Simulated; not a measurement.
A first try at a ladder of methods at one geometry of BrGa, using the program, Python API.

Input file `brga.xyz`:
```text
2

Ga    0.00000    0.00000    0.00000
Br    0.00000    0.00000    5.32000
```

Script `brga_methods.py`:
```python
"""BrGa at several levels of theory."""

from dataclasses import dataclass

import dft as az


@dataclass(frozen=True)
class Options:
    basis: str = "def2-SVP"


opts = Options()

mol = az.Crystal.molecule_from_extxyz("brga.xyz")

calculation = mol.calculation().basis(gaussian=opts.basis)

methods = ["mp2", "ccsd", "ccsd_t", "bccd_t"]
reports = [calculation.correlation(m).run().report for m in methods]
print(f"Hartree-Fock reference {reports[0]['reference_energy_ev'] / 27.211386246:.6f} Ha")
best = reports[-1]["free_energy_ev"] - reports[-1]["reference_energy_ev"]
for method, each in zip(methods, reports):
    gained = each["free_energy_ev"] - each["reference_energy_ev"]
    print(f"{method:8s} total {each['free_energy_ev'] / 27.211386246:.6f} Ha  correlation {gained:9.4f} eV  ({100 * gained / best:.1f} % of the last)")
```

```console
$ python brga_methods.py
Hartree-Fock reference -4495.027878 Ha
mp2      total -4495.429859 Ha  correlation  -10.9385 eV  (94.8 % of the last)
ccsd     total -4495.436171 Ha  correlation  -11.1102 eV  (96.2 % of the last)
ccsd_t   total -4495.462890 Ha  correlation  -11.8373 eV  (102.5 % of the last)
bccd_t   total -4495.452123 Ha  correlation  -11.5443 eV  (100.0 % of the last)
```

No error stopped it. What is wrong with the input all the same?

The fault: one atom is pulled far from the rest. The correction:

```diff
--- brga.xyz
+++ brga.xyz
@@ -4 +4 @@
-Br    0.00000    0.00000    5.32000
+Br    0.00000    0.00000    2.32000
```

With that change:

`python brga_methods.py` gives:
```text
Hartree-Fock reference -4495.174132 Ha
mp2      total -4495.591926 Ha  correlation  -11.3688 eV  (97.4 % of the last)
ccsd     total -4495.590316 Ha  correlation  -11.3250 eV  (97.1 % of the last)
ccsd_t   total -4495.602388 Ha  correlation  -11.6534 eV  (99.9 % of the last)
bccd_t   total -4495.602903 Ha  correlation  -11.6675 eV  (100.0 % of the last)
```

Caveats:
- Total energies depend on the basis set; only differences at equal settings carry meaning.
- The geometry is a force-field or estimated start, not a minimum of this method, and the basis set is short of its limit. A lower total doesn't mark the better method: functionals have no common bound, and MP2 and coupled cluster aren't variational.
- Inner cores stay frozen; a filled d shell under the valence of the heavier atoms is correlated with it.
- The spin state was assumed, and another may lie lower.
- Timing: 5.7 s on 1 thread of Arm Neoverse V1 (shared host), peak memory 0.21 GiB.

(Lines on the test bed's own set-up are left out of the output.)
